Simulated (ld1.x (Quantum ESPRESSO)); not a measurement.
# How the radius of the f waves shapes a TM potential for Th, part 2 of 3

Aim: generate and test one potential in full, then change the radius of the f waves and see what happens to hardness, ghosts and transferability.

ld1.x (Quantum ESPRESSO) 7.5; first potential LDA (PZ), scalar-relativistic. The steps go on from the part before.

**3. Configuration tests**

Contents of Th.test.in:

```
 &input
   title='Th', zed=90., rel=1, dft='PZ', iswitch=2,
   config='[Rn] 5f0 6d3 7s1 7p0'
 /
 &test
   file_pseudo='Th.UPF', nconf=10,
   configts(1)='5d10 5f0 6s2 6p6 6d3 7s1 7p0',
   configts(2)='5d10 5f0 6s2 6p6 6d2 7s2 7p0',
   configts(3)='5d10 5f0 6s2 6p6 6d2 7s1 7p0',
   configts(4)='5d10 5f0 6s2 6p6 6d2 7s0 7p0',
   configts(5)='5d10 5f0 6s2 6p6 6d2.5 7s1.5 7p0',
   configts(6)='5d10 5f0 6s2 6p6 6d1 7s2 7p1',
   configts(7)='5d10 5f0 6s2 6p6 6d2 7s0 7p2',
   configts(8)='5d10 5f1 6s2 6p6 6d1 7s2 7p0',
   configts(9)='5d10 5f0 6s2 6p6 6d3 7s1 7p0', lsdts(9)=1,
   configts(10)='5d10 5f0 6s2 6p6 6d2 7s2 7p0', lsdts(10)=1
 /
```

Launch:

```bash
$ ld1.x < Th.test.in > Th.test.out
```

Th.test.out, the pseudopotential blocks, each with the warnings that came before it:

```text
     Warning: n=3, l=1 expected 1 nodes, found 2
     ---------------------- Testing the pseudopotential ----------------------

     Th
     scalar relativistic calculation

     atomic number is 90.00   valence charge is 22.00
     dft =PZ   lsd =0 sic =0 latt =0  beta=0.20 tr2=1.0E-14
     mesh =1289 r(mesh) =  99.50325 xmin = -7.00 dx = 0.01250

     n l     nl             e AE (Ry)        e PS (Ry)    De AE-PS (Ry)
     3 2     5D   1(10.00)       -6.61024       -6.61031        0.00007
     4 3     5F   1( 0.00)       -0.22388       -0.22318       -0.00070
     1 0     6S   1( 2.00)       -3.31951       -3.31955        0.00003
     2 1     6P   1( 6.00)       -1.65866       -1.65866       -0.00000
     4 2     6D   1( 3.00)       -0.19556       -0.20094        0.00539  !
     2 0     7S   1( 1.00)       -0.31028       -0.31526        0.00498
     3 1     7P   1( 0.00)       -0.08710       -0.08710        0.00000

     eps = 4.7E-15  iter = 19

     Etot =  -52868.423196 Ry,  -26434.211598 Ha, -719311.541899 eV
     Etotps =  -405.037232 Ry,    -202.518616 Ha,   -5510.812287 eV

     Ekin =     148.315425 Ry,      74.157712 Ha,    2017.934152 eV
     Encl =    -768.962755 Ry,    -384.481377 Ha,  -10462.271261 eV
     Ehrt =     279.359706 Ry,     139.679853 Ha,    3800.882435 eV
     Ecxc =     -86.009252 Ry,     -43.004626 Ha,   -1170.215485 eV
     (Ecc =     -47.115553 Ry,     -23.557776 Ha,    -641.039751 eV)
     Epseu=      22.259643 Ry,      11.129822 Ha,     302.857872 eV

     ---------------------- End of pseudopotential test ----------------------

     Warning: n=2, l=1 expected 0 nodes, found 1
     ---------------------- Testing the pseudopotential ----------------------

     Th
     scalar relativistic calculation

     atomic number is 90.00   valence charge is 22.00
     dft =PZ   lsd =0 sic =0 latt =0  beta=0.20 tr2=1.0E-14
     mesh =1289 r(mesh) =  99.50325 xmin = -7.00 dx = 0.01250

     n l     nl             e AE (Ry)        e PS (Ry)    De AE-PS (Ry)
     3 2     5D   1(10.00)       -6.68573       -6.68572       -0.00000
     4 3     5F   1( 0.00)       -0.29307       -0.29109       -0.00197
     1 0     6S   1( 2.00)       -3.39292       -3.39112       -0.00180
     2 1     6P   1( 6.00)       -1.72545       -1.72438       -0.00106
     4 2     6D   1( 2.00)       -0.23603       -0.24054        0.00451
     2 0     7S   1( 2.00)       -0.33612       -0.33890        0.00278
     3 1     7P   1( 0.00)       -0.09826       -0.09826        0.00000

     eps = 4.3E-15  iter = 21

     Etot =  -52868.530616 Ry,  -26434.265308 Ha, -719313.003428 eV
     Etotps =  -405.143848 Ry,    -202.571924 Ha,   -5512.262869 eV
     dEtot_ae =      -0.107420 Ry
     dEtot_ps =      -0.106616 Ry,   Delta E=      -0.000805 Ry

     Ekin =     147.258684 Ry,      73.629342 Ha,    2003.556459 eV
     Encl =    -767.237978 Ry,    -383.618989 Ha,  -10438.804483 eV
     Ehrt =     277.908501 Ry,     138.954251 Ha,    3781.137784 eV
     Ecxc =     -85.904614 Ry,     -42.952307 Ha,   -1168.791811 eV
     (Ecc =     -47.115553 Ry,     -23.557776 Ha,    -641.039751 eV)
     Epseu=      22.831559 Ry,      11.415779 Ha,     310.639182 eV

     ---------------------- End of pseudopotential test ----------------------

     BEWARE! Errors in PS-KS equations
     Warning: n=2, l=0 expected 1 nodes, found 2
     ---------------------- Testing the pseudopotential ----------------------

     Th
     scalar relativistic calculation

     atomic number is 90.00   valence charge is 22.00
     dft =PZ   lsd =0 sic =0 latt =0  beta=0.20 tr2=1.0E-14
     mesh =1289 r(mesh) =  99.50325 xmin = -7.00 dx = 0.01250

     n l     nl             e AE (Ry)        e PS (Ry)    De AE-PS (Ry)
     3 2     5D   1(10.00)       -7.13412       -8.64830        1.51418  !
     4 3     5F   1( 0.00)       -0.73691       -0.75353        0.01662  !
     1 0     6S   1( 2.00)       -3.83927       -5.29226        1.45299  !
     2 1     6P   1( 6.00)       -2.16959       -3.57740        1.40781  !
     4 2     6D   1( 2.00)       -0.64933       -0.42235       -0.22698  !
     2 0     7S   1( 1.00)       -0.71419       -1.56907        0.85488  !
     3 1     7P   1( 0.00)       -0.41514       -0.41514        0.00000

     eps = 6.6E-15  iter = 36

     Etot =  -52868.009188 Ry,  -26434.004594 Ha, -719305.909038 eV
     Etotps =  -402.881918 Ry,    -201.440959 Ha,   -5481.487739 eV
     dEtot_ae =       0.414008 Ry
     dEtot_ps =       2.155314 Ry,   Delta E=      -1.741307 Ry

     Ekin =     142.342755 Ry,      71.171377 Ha,    1936.671837 eV
     Encl =    -723.666285 Ry,    -361.833143 Ha,   -9845.981401 eV
     Ehrt =     239.520118 Ry,     119.760059 Ha,    3258.837221 eV
     Ecxc =     -83.796334 Ry,     -41.898167 Ha,   -1140.107206 eV
     (Ecc =     -47.115553 Ry,     -23.557776 Ha,    -641.039751 eV)
     Epseu=      22.717829 Ry,      11.358914 Ha,     309.091809 eV

     ---------------------- End of pseudopotential test ----------------------

     ---------------------- Testing the pseudopotential ----------------------

     Th
     scalar relativistic calculation

     atomic number is 90.00   valence charge is 22.00
     dft =PZ   lsd =0 sic =0 latt =0  beta=0.20 tr2=1.0E-14
     mesh =1289 r(mesh) =  99.50325 xmin = -7.00 dx = 0.01250

     n l     nl             e AE (Ry)        e PS (Ry)    De AE-PS (Ry)
     3 2     5D   1(10.00)       -7.64812       -7.68176        0.03364  !
     4 3     5F   1( 0.00)       -1.24217       -1.27100        0.02882  !
     1 0     6S   1( 2.00)       -4.34841       -4.37585        0.02744  !
     2 1     6P   1( 6.00)       -2.67314       -2.70054        0.02740  !
     4 2     6D   1( 2.00)       -1.11047       -1.15195        0.04147  !
     2 0     7S   1( 0.00)       -1.12429       -1.12429        0.00000
     3 1     7P   1( 0.00)       -0.76441       -0.76441        0.00000

     eps = 2.4E-15  iter = 12

     Etot =  -52867.091889 Ry,  -26433.545945 Ha, -719293.428548 eV
     Etotps =  -403.655663 Ry,    -201.827832 Ha,   -5492.015080 eV
     dEtot_ae =       1.331307 Ry
     dEtot_ps =       1.381569 Ry,   Delta E=      -0.050262 Ry

     Ekin =     147.223756 Ry,      73.611878 Ha,    2003.081245 eV
     Encl =    -745.376152 Ry,    -372.688076 Ha,  -10141.359181 eV
     Ehrt =     257.350739 Ry,     128.675370 Ha,    3501.435182 eV
     Ecxc =     -84.971324 Ry,     -42.485662 Ha,   -1156.093752 eV
     (Ecc =     -47.115553 Ry,     -23.557776 Ha,    -641.039751 eV)
     Epseu=      22.117317 Ry,      11.058658 Ha,     300.921425 eV

     ---------------------- End of pseudopotential test ----------------------

     ---------------------- Testing the pseudopotential ----------------------

     Th
     scalar relativistic calculation

     atomic number is 90.00   valence charge is 22.00
     dft =PZ   lsd =0 sic =0 latt =0  beta=0.20 tr2=1.0E-14
     mesh =1289 r(mesh) =  99.50325 xmin = -7.00 dx = 0.01250

     n l     nl             e AE (Ry)        e PS (Ry)    De AE-PS (Ry)
     3 2     5D   1(10.00)       -6.64636       -6.64633       -0.00003
     4 3     5F   1( 0.00)       -0.25702       -0.25566       -0.00136
     1 0     6S   1( 2.00)       -3.35475       -3.35386       -0.00089
     2 1     6P   1( 6.00)       -1.69075       -1.69020       -0.00056
     4 2     6D   1( 2.50)       -0.21488       -0.21978        0.00490
     2 0     7S   1( 1.50)       -0.32267       -0.32653        0.00386
     3 1     7P   1( 0.00)       -0.09234       -0.09234        0.00000

     eps = 2.2E-15  iter = 15

     Etot =  -52868.478741 Ry,  -26434.239371 Ha, -719312.297630 eV
     Etotps =  -405.092536 Ry,    -202.546268 Ha,   -5511.564735 eV
     dEtot_ae =      -0.055545 Ry
     dEtot_ps =      -0.055304 Ry,   Delta E=      -0.000241 Ry

     Ekin =     147.807376 Ry,      73.903688 Ha,    2011.021805 eV
     Encl =    -768.140148 Ry,    -384.070074 Ha,  -10451.079130 eV
     Ehrt =     278.663482 Ry,     139.331741 Ha,    3791.409819 eV
     Ecxc =     -85.958873 Ry,     -42.979437 Ha,   -1169.530049 eV
     (Ecc =     -47.115553 Ry,     -23.557776 Ha,    -641.039751 eV)
     Epseu=      22.535627 Ry,      11.267813 Ha,     306.612820 eV

     ---------------------- End of pseudopotential test ----------------------

     BEWARE! Errors in PS-KS equations
     Warning: n=1, l=0 expected 0 nodes, found 1
     Warning: n=3, l=2 expected 0 nodes, found 1
     Warning: n=4, l=2 expected 1 nodes, found 0
     ---------------------- Testing the pseudopotential ----------------------

     Th
     scalar relativistic calculation

     atomic number is 90.00   valence charge is 22.00
     dft =PZ   lsd =0 sic =0 latt =0  beta=0.20 tr2=1.0E-14
     mesh =1289 r(mesh) =  99.50325 xmin = -7.00 dx = 0.01250

     n l     nl             e AE (Ry)        e PS (Ry)    De AE-PS (Ry)
     3 2     5D   1(10.00)       -6.87453       -0.00000       -6.87453  !
     4 3     5F   1( 0.00)       -0.47022       -0.47022        0.00000
     1 0     6S   1( 2.00)       -3.57634       -0.09472       -3.48162  !
     2 1     6P   1( 6.00)       -1.89800       -0.09359       -1.80441  !
     4 2     6D   1( 1.00)       -0.36034       -0.00000       -0.36033  !
     2 0     7S   1( 2.00)       -0.42557       -0.17113       -0.25444  !
     3 1     7P   1( 1.00)       -0.15652       -0.00337       -0.15315  !

     eps = 7.5E-15  iter = 93

     Etot =  -52868.360694 Ry,  -26434.180347 Ha, -719310.691517 eV
     Etotps =   -86.133622 Ry,     -43.066811 Ha,   -1171.907633 eV
     dEtot_ae =       0.062502 Ry
     dEtot_ps =     318.903610 Ry,   Delta E=    -318.841108 Ry

     Ekin =     175.209441 Ry,      87.604721 Ha,    2383.845892 eV
     Encl =    -242.177899 Ry,    -121.088950 Ha,   -3294.998178 eV
     Ehrt =      39.354085 Ry,      19.677042 Ha,     535.439598 eV
     Ecxc =     -58.519249 Ry,     -29.259625 Ha,    -796.194945 eV
     (Ecc =     -47.115553 Ry,     -23.557776 Ha,    -641.039751 eV)

     ---------------------- End of pseudopotential test ----------------------

     BEWARE! Errors in PS-KS equations
     ---------------------- Testing the pseudopotential ----------------------

     Th
     scalar relativistic calculation

     atomic number is 90.00   valence charge is 22.00
     dft =PZ   lsd =0 sic =0 latt =0  beta=0.20 tr2=1.0E-14
     mesh =1289 r(mesh) =  99.50325 xmin = -7.00 dx = 0.01250

     n l     nl             e AE (Ry)        e PS (Ry)    De AE-PS (Ry)
     3 2     5D   1(10.00)       -6.87445       -8.34168        1.46723  !
     4 3     5F   1( 0.00)       -0.47503       -0.61754        0.14251  !
     1 0     6S   1( 2.00)       -3.57903       -4.99648        1.41746  !
     2 1     6P   1( 6.00)       -1.90690       -3.28742        1.38052  !
     4 2     6D   1( 2.00)       -0.38026       -0.63211        0.25186  !
     2 0     7S   1( 0.00)       -0.44817       -0.44817        0.00000
     3 1     7P   1( 2.00)       -0.18014       -0.18014        0.00000

     eps = 4.9E-15  iter = 29

     Etot =  -52868.025781 Ry,  -26434.012890 Ha, -719306.134795 eV
     Etotps =  -402.350225 Ry,    -201.175112 Ha,   -5474.253687 eV
     dEtot_ae =       0.397415 Ry
     dEtot_ps =       2.687008 Ry,   Delta E=      -2.289593 Ry

     Ekin =     144.392832 Ry,      72.196416 Ha,    1964.564565 eV
     Encl =    -730.473513 Ry,    -365.236757 Ha,   -9938.598456 eV
     Ehrt =     245.199405 Ry,     122.599703 Ha,    3336.107859 eV
     Ecxc =     -84.121304 Ry,     -42.060652 Ha,   -1144.528649 eV
     (Ecc =     -47.115553 Ry,     -23.557776 Ha,    -641.039751 eV)
     Epseu=      22.652355 Ry,      11.326178 Ha,     308.200995 eV

     ---------------------- End of pseudopotential test ----------------------

     ---------------------- Testing the pseudopotential ----------------------

     Th
     scalar relativistic calculation

     atomic number is 90.00   valence charge is 22.00
     dft =PZ   lsd =0 sic =0 latt =0  beta=0.20 tr2=1.0E-14
     mesh =1289 r(mesh) =  99.50325 xmin = -7.00 dx = 0.01250

     n l     nl             e AE (Ry)        e PS (Ry)    De AE-PS (Ry)
     3 2     5D   1(10.00)       -6.39226       -6.37758       -0.01467  !
     4 3     5F   1( 1.00)       -0.10362       -0.10186       -0.00175
     1 0     6S   1( 2.00)       -3.20142       -3.20375        0.00233
     2 1     6P   1( 6.00)       -1.58339       -1.57829       -0.00510  !
     4 2     6D   1( 1.00)       -0.18356       -0.18987        0.00631  !
     2 0     7S   1( 2.00)       -0.31123       -0.31548        0.00425
     3 1     7P   1( 0.00)       -0.09216       -0.09216        0.00000

     eps = 5.4E-15  iter = 20

     Etot =  -52868.519777 Ry,  -26434.259889 Ha, -719312.855954 eV
     Etotps =  -405.121982 Ry,    -202.560991 Ha,   -5511.965371 eV
     dEtot_ae =      -0.096581 Ry
     dEtot_ps =      -0.084750 Ry,   Delta E=      -0.011831 Ry

     Ekin =     151.835248 Ry,      75.917624 Ha,    2065.823790 eV
     Encl =    -775.283676 Ry,    -387.641838 Ha,  -10548.271778 eV
     Ehrt =     282.562066 Ry,     141.281033 Ha,    3844.452755 eV
     Ecxc =     -86.399170 Ry,     -43.199585 Ha,   -1175.520591 eV
     (Ecc =     -47.115553 Ry,     -23.557776 Ha,    -641.039751 eV)
     Epseu=      22.163549 Ry,      11.081775 Ha,     301.550452 eV

     ---------------------- End of pseudopotential test ----------------------

     ---------------------- Testing the pseudopotential ----------------------

     Th
     scalar relativistic calculation

     atomic number is 90.00   valence charge is 22.00
     dft =PZ   lsd =1 sic =0 latt =0  beta=0.20 tr2=1.0E-14
     mesh =1289 r(mesh) =  99.50325 xmin = -7.00 dx = 0.01250

     n l     nl             e AE (Ry)        e PS (Ry)    De AE-PS (Ry)
     3 2     5D   1( 5.00)       -6.59621       -6.60023        0.00402
     4 3     5F   1( 0.00)       -0.22617       -0.22668        0.00051
     1 0     6S   1( 1.00)       -3.31931       -3.32185        0.00254
     2 1     6P   1( 3.00)       -1.67099       -1.66985       -0.00114
     4 2     6D   1( 3.00)       -0.22591       -0.22511       -0.00079
     2 0     7S   1( 1.00)       -0.34043       -0.33754       -0.00289
     3 1     7P   1( 0.00)       -0.10239       -0.10239        0.00000
     3 2     5D   2( 5.00)       -6.58644       -6.58879        0.00235
     4 3     5F   2( 0.00)       -0.18306       -0.18884        0.00578  !
     1 0     6S   2( 1.00)       -3.28247       -3.28612        0.00365
     2 1     6P   2( 3.00)       -1.60721       -1.61609        0.00889  !
     4 2     6D   2( 0.00)       -0.11684       -0.14955        0.03271  !
     2 0     7S   2( 0.00)       -0.22826       -0.27041        0.04214  !
     3 1     7P   2( 0.00)       -0.03697       -0.03697        0.00000

     eps = 1.6E-15  iter = 24

     Etot =  -52868.522288 Ry,  -26434.261144 Ha, -719312.890121 eV
     Etotps =  -405.110053 Ry,    -202.555027 Ha,   -5511.803065 eV
     dEtot_ae =      -0.099092 Ry
     dEtot_ps =      -0.072821 Ry,   Delta E=      -0.026272 Ry

     Ekin =     148.359855 Ry,      74.179928 Ha,    2018.538661 eV
     Encl =    -769.315012 Ry,    -384.657506 Ha,  -10467.063966 eV
     Ehrt =     279.674155 Ry,     139.837077 Ha,    3805.160726 eV
     Ecxc =     -86.105342 Ry,     -43.052671 Ha,   -1171.522853 eV
     (Ecc =     -47.115553 Ry,     -23.557776 Ha,    -641.039751 eV)
     Epseu=      22.276290 Ry,      11.138145 Ha,     303.084367 eV

     ---------------------- End of pseudopotential test ----------------------

     ---------------------- Testing the pseudopotential ----------------------

     Th
     scalar relativistic calculation

     atomic number is 90.00   valence charge is 22.00
     dft =PZ   lsd =1 sic =0 latt =0  beta=0.20 tr2=1.0E-14
     mesh =1289 r(mesh) =  99.50325 xmin = -7.00 dx = 0.01250

     n l     nl             e AE (Ry)        e PS (Ry)    De AE-PS (Ry)
     3 2     5D   1( 5.00)       -6.68293       -6.68352        0.00059
     4 3     5F   1( 0.00)       -0.30015       -0.29747       -0.00268
     1 0     6S   1( 1.00)       -3.39954       -3.39767       -0.00187
     2 1     6P   1( 3.00)       -1.74001       -1.73648       -0.00353
     4 2     6D   1( 2.00)       -0.25713       -0.25752        0.00040
     2 0     7S   1( 1.00)       -0.35313       -0.35161       -0.00153
     3 1     7P   1( 0.00)       -0.10606       -0.10606        0.00000
     3 2     5D   2( 5.00)       -6.67689       -6.67684       -0.00005
     4 3     5F   2( 0.00)       -0.27460       -0.27427       -0.00033
     1 0     6S   2( 1.00)       -3.37481       -3.37388       -0.00093
     2 1     6P   2( 3.00)       -1.69917       -1.70176        0.00259
     4 2     6D   2( 0.00)       -0.20485       -0.21569        0.01084  !
     2 0     7S   2( 1.00)       -0.31135       -0.32076        0.00941  !
     3 1     7P   2( 0.00)       -0.08681       -0.08681        0.00000

     eps = 5.2E-15  iter = 23

     Etot =  -52868.556598 Ry,  -26434.278299 Ha, -719313.356929 eV
     Etotps =  -405.164759 Ry,    -202.582379 Ha,   -5512.547373 eV
     dEtot_ae =      -0.133402 Ry
     dEtot_ps =      -0.127526 Ry,   Delta E=      -0.005876 Ry

     Ekin =     147.295222 Ry,      73.647611 Ha,    2004.053591 eV
     Encl =    -767.364460 Ry,    -383.682230 Ha,  -10440.525361 eV
     Ehrt =     278.013456 Ry,     139.006728 Ha,    3782.565766 eV
     Ecxc =     -85.933749 Ry,     -42.966874 Ha,   -1169.188213 eV
     (Ecc =     -47.115553 Ry,     -23.557776 Ha,    -641.039751 eV)
     Epseu=      22.824772 Ry,      11.412386 Ha,     310.546844 eV

     ---------------------- End of pseudopotential test ----------------------
```

3 tests gave no usable energy difference (5d10 5f0 6s2 6p6 6d2 7s1 7p0; 5d10 5f0 6s2 6p6 6d1 7s2 7p1; 5d10 5f0 6s2 6p6 6d2 7s0 7p2).

Energies count from the reference configuration 5d10 5f0 6s2 6p6 6d3 7s1 7p0; the error is all-electron less pseudo. Spin-polarised rows fill open shells by Hund's rule and count from the unpolarised reference. A star marks tests that logged a warning.

```tsv
valence configuration	charge	ΔE all-electron (eV)	error AE − PS (meV)
5d10 5f0 6s2 6p6 6d2 7s2 7p0 *	0	-1.462	-11
5d10 5f0 6s2 6p6 6d2 7s0 7p0	+2	18.113	-684
5d10 5f0 6s2 6p6 6d2.5 7s1.5 7p0	0	-0.756	-3.3
5d10 5f1 6s2 6p6 6d1 7s2 7p0	0	-1.314	-161
5d10 5f0 6s2 6p6 6d3 7s1 7p0 (spin-polarised)	0	-1.348	-357
5d10 5f0 6s2 6p6 6d2 7s2 7p0 (spin-polarised)	0	-1.815	-80
```

**4. Does it scatter like the atom?**

Taken from the files of the generation run. The phase is arctan(r·u′/u) with u = r·R, unwrapped, with energies in Ry. A pole is an energy at which the radial function vanishes at the test radius. The pseudo phase is shifted by a multiple of π to meet the all-electron one at the reference energy. Levels narrower than the energy grid can be missing from the poles. n/a: a narrow level or a reset projector energy made the automatic matching unsafe. The last column is the largest difference on the grid between −1 and +1 Ry.

| channel | radius (bohr) | reference (Ry) | poles AE | poles PS | window around the reference with phases within 0.05 rad (Ry) | largest difference near zero (rad) |
| --- | --- | --- | --- | --- | --- | --- |
| s | 3.51 | -3.32 | -3.29, 1.31 | -3.29, 1.24 | below -0.4 | 0.052 |
| p | 3.51 | -1.66 | -1.56, 2.62 | -1.56, 2.44 | n/a | n/a |
| d | 3.51 | -6.61 | 0.40, 4.68 | 0.38, 4.60 | below 1.9 | 0.038 |
| f | 3.51 | -0.22 | -0.15, 2.83 | -0.15, 2.80 | below 4.3 | 0.002 |

Phases (rad) along the scan:

| E (Ry) | p AE | p PS | s AE | s PS |
| --- | --- | --- | --- | --- |
| -9.00 | 1.472 | 4.614 | 1.471 | 1.471 |
| -8.52 | 1.470 | 4.611 | 1.468 | 1.468 |
| -8.04 | 1.466 | 4.608 | 1.465 | 1.465 |
| -7.56 | 1.463 | 4.604 | 1.461 | 1.461 |
| -7.08 | 1.459 | 4.600 | 1.457 | 1.457 |
| -6.60 | 1.454 | 4.596 | 1.452 | 1.452 |
| -6.12 | 1.449 | 4.591 | 1.447 | 1.447 |
| -5.64 | 1.443 | 4.585 | 1.441 | 1.441 |
| -5.16 | 1.437 | 4.578 | 1.433 | 1.433 |
| -4.68 | 1.429 | 4.570 | 1.424 | 1.424 |
| -4.20 | 1.419 | 4.549 | 1.412 | 1.412 |
| -3.72 | 1.406 | 1.406 | 1.392 | 1.392 |
| -3.24 | 1.389 | 1.389 | -1.686 | -1.686 |
| -2.76 | 1.364 | 1.364 | -1.758 | -1.758 |
| -2.28 | 1.313 | 1.313 | -1.791 | -1.791 |
| -1.80 | 0.794 | 0.794 | -1.835 | -1.836 |
| -1.32 | -1.715 | -1.716 | -1.913 | -1.915 |
| -0.84 | -1.819 | -1.820 | -2.098 | -2.103 |
| -0.36 | -1.936 | -1.939 | -2.882 | -2.929 |
| 0.12 | -2.212 | -2.230 | -4.245 | -4.272 |
| 0.60 | -3.326 | -3.425 | -4.561 | -4.574 |
| 1.08 | -4.302 | -4.340 | -4.676 | -4.687 |
| 1.56 | -4.542 | -4.563 | -4.745 | -4.757 |
| 2.04 | -4.642 | -4.660 | -4.801 | -4.819 |
| 2.52 | -4.702 | -4.721 | -4.866 | -4.898 |
| 3.00 | -4.749 | -4.773 | -4.968 | -5.054 |
| 3.48 | -4.793 | -4.830 | -5.224 | -5.684 |
| 3.96 | -4.846 | -4.919 | -6.442 | -7.280 |
| 4.44 | -4.931 | -5.142 | -7.439 | -7.625 |
| 4.92 | -5.131 | -6.458 | -7.650 | -7.734 |

[end of part 2 of 3]

Run times: 3 timed runs behind this took 4.5 s of wall time each, on one thread (processor not recorded).
